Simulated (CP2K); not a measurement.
# C3H10BN (SMILES [BH3-][NH2+]C1CC1) at GFN1-xTB

What is the energy difference between two shapes of C3H10BN at GFN1-xTB? 

The calculation is run with CP2K 2026.2.

5 further runs of the same task are left out: 1 that didn't finish, 4 set aside as unsound or not needed.

**1. The structure to begin with**

C3H10BN has 15 atoms, charge 0, and is taken as a singlet. SMILES: `[BH3-][NH2+]C1CC1`. Geometry: relaxed at GFN2-xTB. This is one conformer, not always the lowest.

Bond lengths: B1–N2 1.655 Å, N2–C3 1.444 Å, C3–C4 1.493 Å, C3–C5 1.500 Å, C4–C5 1.503 Å, B1–H6 1.190 Å, B1–H7 1.193 Å, B1–H8 1.191 Å, N2–H9 1.016 Å, N2–H10 1.016 Å, C3–H11 1.082 Å, C4–H12 1.079 Å, C4–H13 1.078 Å, C5–H14 1.079 Å, C5–H15 1.080 Å. Some angles: B1–N2–C3 114.5°, N2–C3–C4 118.9°, N2–C3–C5 120.0°, C4–C3–C5 60.3°, C3–C4–C5 60.1°, C3–C5–C4 59.6°, B1–N2–H9 106.1°, B1–N2–H10 105.9°, C3–N2–H9 110.5°, C3–N2–H10 110.9°.

**2. The energy at GFN1-xTB**

File mol.inp:

```
&GLOBAL
  PROJECT mol
  RUN_TYPE ENERGY
  PRINT_LEVEL MEDIUM
&END GLOBAL
&FORCE_EVAL
  METHOD QUICKSTEP
  &DFT
    CHARGE 0
    MULTIPLICITY 1
    &QS
      METHOD XTB
      EPS_DEFAULT 1.0E-10
      &XTB
        GFN_TYPE TBLITE
        &TBLITE
          METHOD GFN1
        &END TBLITE
        CHECK_ATOMIC_CHARGES F
      &END XTB
    &END QS
    &POISSON
      PERIODIC NONE
      POISSON_SOLVER ANALYTIC
    &END POISSON
    &SCF
      SCF_GUESS ATOMIC
      EPS_SCF 1.0E-07
      MAX_SCF 150
      ADDED_MOS 8
      &DIAGONALIZATION
        ALGORITHM STANDARD
      &END DIAGONALIZATION
      &MIXING
        METHOD DIRECT_P_MIXING
        ALPHA 0.4
      &END MIXING
      &SMEAR ON
        METHOD FERMI_DIRAC
        ELECTRONIC_TEMPERATURE [K] 300
      &END SMEAR
    &END SCF
    &PRINT
      &MOMENTS
        PERIODIC F
        REFERENCE COM
        MAX_MOMENT 1
      &END MOMENTS
      &MO ON
        ENERGIES T
        OCCUPATION_NUMBERS T
        NDIGITS 6
        &EACH
          QS_SCF 0
        &END EACH
        ADD_LAST NUMERIC
      &END MO
      &HIRSHFELD OFF
      &END HIRSHFELD
    &END PRINT
  &END DFT
  &SUBSYS
    &CELL
      ABC [angstrom] 11.2 13.7 10.7
      PERIODIC NONE
    &END CELL
    &COORD
      UNIT bohr
      B      0.2815692    -3.8985617    -0.6284851
      N      0.8948420    -1.2587466     0.9322964
      C      0.5847757     1.0217560    -0.5337153
      C     -1.9335111     2.2952802    -0.5564110
      C      0.2578720     3.5153441     0.7751657
      H     -1.8515159    -3.7357240    -1.3196713
      H      0.5990432    -5.5400345     0.8844863
      H      1.7615649    -3.9729035    -2.3232104
      H     -0.2856699    -1.2492412     2.4453623
      H      2.7016659    -1.4280471     1.5616697
      H      1.6540773     0.9459402    -2.2741531
      H     -3.4209334     1.4822067     0.5772357
      H     -2.5950853     3.1074278    -2.3035384
      H      1.1053386     5.1735410    -0.0537627
      H      0.2459479     3.5417814     2.8167124
    &END COORD
    &TOPOLOGY
      &CENTER_COORDINATES
      &END CENTER_COORDINATES
    &END TOPOLOGY
  &END SUBSYS
&END FORCE_EVAL
```

On the command line:

```console
$ OMP_NUM_THREADS=1 cp2k.psmp -i mol.inp > mol.out 2>&1
```

The log of the run:

```text
CP2K| version string:                                       CP2K version 2026.2
[...]
 GLOBAL| Method name                                                        CP2K
[...]
 GLOBAL| Run type                                                         ENERGY
[...]
                             - Atoms:                                         15
[...]
                             - Spherical basis functions:                     40
[...]
 Number of electrons:                                                         30
[...]
  *** SCF run converged in    12 steps ***
[...]
  Fermi energy:                                                -0.18052757778778
[...]
 TB_DIPOLE| Moment [Debye]          0.68447783       4.05902714       2.01700871
 TB_DIPOLE| Derivative [a.u.]       0.00000000       0.00000000       0.00000000
[...]
 ENERGY| Total FORCE_EVAL ( QS ) energy [hartree]            -16.286641872921667
[...]
```

It took 0.84 s on 1 thread of Intel Xeon 6975P-C (Granite Rapids), shared host; peak memory 0.19 GiB.

**3. The distorted shape at the same level**

File run.inp:

```
&FORCE_EVAL
 METHOD Quickstep
 &DFT
  ! Quickstep
  &QS
   METHOD XTB
   EPS_DEFAULT 1.0E-10
   &XTB
    GFN_TYPE TBLITE
    &TBLITE
     METHOD GFN1
    &END TBLITE
    CHECK_ATOMIC_CHARGES F
   &END XTB
  &END QS
  &POISSON
   PERIODIC NONE
   POISSON_SOLVER ANALYTIC
  &END POISSON
  ! self-consistent field
  &SCF
   SCF_GUESS ATOMIC
   EPS_SCF 1.0E-07
   MAX_SCF 150
   ADDED_MOS 8
   &DIAGONALIZATION
    ALGORITHM STANDARD
   &END DIAGONALIZATION
   &MIXING
    METHOD DIRECT_P_MIXING
    ALPHA 0.4
   &END MIXING
   &SMEAR ON
    METHOD FERMI_DIRAC
    ELECTRONIC_TEMPERATURE [K] 300
   &END SMEAR
  &END SCF
  &PRINT
   &MOMENTS
    PERIODIC F
    REFERENCE COM
    MAX_MOMENT 1
   &END MOMENTS
   &MO ON
    ENERGIES T
    OCCUPATION_NUMBERS T
    NDIGITS 6
    &EACH
     QS_SCF 0
    &END EACH
    ADD_LAST NUMERIC
   &END MO
   &HIRSHFELD OFF
   &END HIRSHFELD
  &END PRINT
 &END DFT
 &SUBSYS
  ! box in angstrom
  &CELL
   ABC 11.3 13.7 10.7
   PERIODIC NONE
  &END CELL
  &COORD
   UNIT bohr
   B      0.3324822    -3.9058730    -0.6482668
   N      0.8907470    -1.2101031     0.9356941
   C      0.6217199     1.0226612    -0.4937628
   C     -1.9153603     2.3465617    -0.5605287
   C      0.2591816     3.4975977     0.8124424
   H     -1.9006166    -3.7862553    -1.3478113
   H      0.6091910    -5.5334034     0.9001484
   H      1.7327730    -4.0195079    -2.3396491
   H     -0.1768028    -1.2598369     2.4308114
   H      2.7511238    -1.3956572     1.5007071
   H      1.6911084     0.9503452    -2.2821674
   H     -3.4020002     1.5300564     0.5881735
   H     -2.6051878     3.1322740    -2.3501976
   H      1.1217017     5.1660671    -0.1244857
   H      0.2832057     3.5091420     2.8452132
  &END COORD
  &TOPOLOGY
   &CENTER_COORDINATES
   &END CENTER_COORDINATES
  &END TOPOLOGY
 &END SUBSYS
&END FORCE_EVAL

&GLOBAL
 PROJECT run
 RUN_TYPE ENERGY
 PRINT_LEVEL MEDIUM
&END GLOBAL
```

On the command line:

```console
$ OMP_NUM_THREADS=1 cp2k.psmp -i run.inp -o run.out
```

The log of the run:

```text
CP2K| version string:                                       CP2K version 2026.2
[...]
 GLOBAL| Method name                                                        CP2K
[...]
 GLOBAL| Run type                                                         ENERGY
[...]
                             - Atoms:                                         15
[...]
                             - Spherical basis functions:                     40
[...]
 Number of electrons:                                                         30
[...]
  *** SCF run converged in    12 steps ***
[...]
  Fermi energy:                                                -0.18051942989905
[...]
 TB_DIPOLE| Moment [Debye]          0.88256388       4.00139147       2.00984998
 TB_DIPOLE| Derivative [a.u.]       0.00000000       0.00000000       0.00000000
[...]
 ENERGY| Total FORCE_EVAL ( QS ) energy [hartree]            -16.280678165889903
[...]
```

Run time: 0.84 s. Hardware: 1 thread of Intel Xeon 6975P-C (Granite Rapids), shared host; peak memory 0.19 GiB.

**4. What came out**

Level: GFN1-xTB.

| quantity | value |
| --- | --- |
| first shape: total energy | -16.28664 Eh |
| first shape: dipole moment (from atomic charges alone) | 4.58 D |
| first shape: HOMO energy | -10.84 eV |
| first shape: LUMO energy | -4.02 eV |
| first shape: HOMO–LUMO gap | 6.83 eV |
| distorted shape: total energy | -16.28068 Eh |
| distorted shape: dipole moment (from atomic charges alone) | 4.56 D |
| distorted shape: HOMO energy | -10.80 eV |
| distorted shape: LUMO energy | -4.02 eV |
| distorted shape: HOMO–LUMO gap | 6.78 eV |
| energy change with the atoms displaced | 0.162 eV |

**Reading.** With the atoms displaced the energy rises by 0.16 eV (3.7 kcal/mol). The first shape isn't relaxed at this level, so the change isn't measured from a minimum. The dipole (first shape) comes from point charges on the atoms alone, without atomic dipoles, so it is partial. The dipole (distorted shape) comes from point charges on the atoms alone, without atomic dipoles, so it is partial.
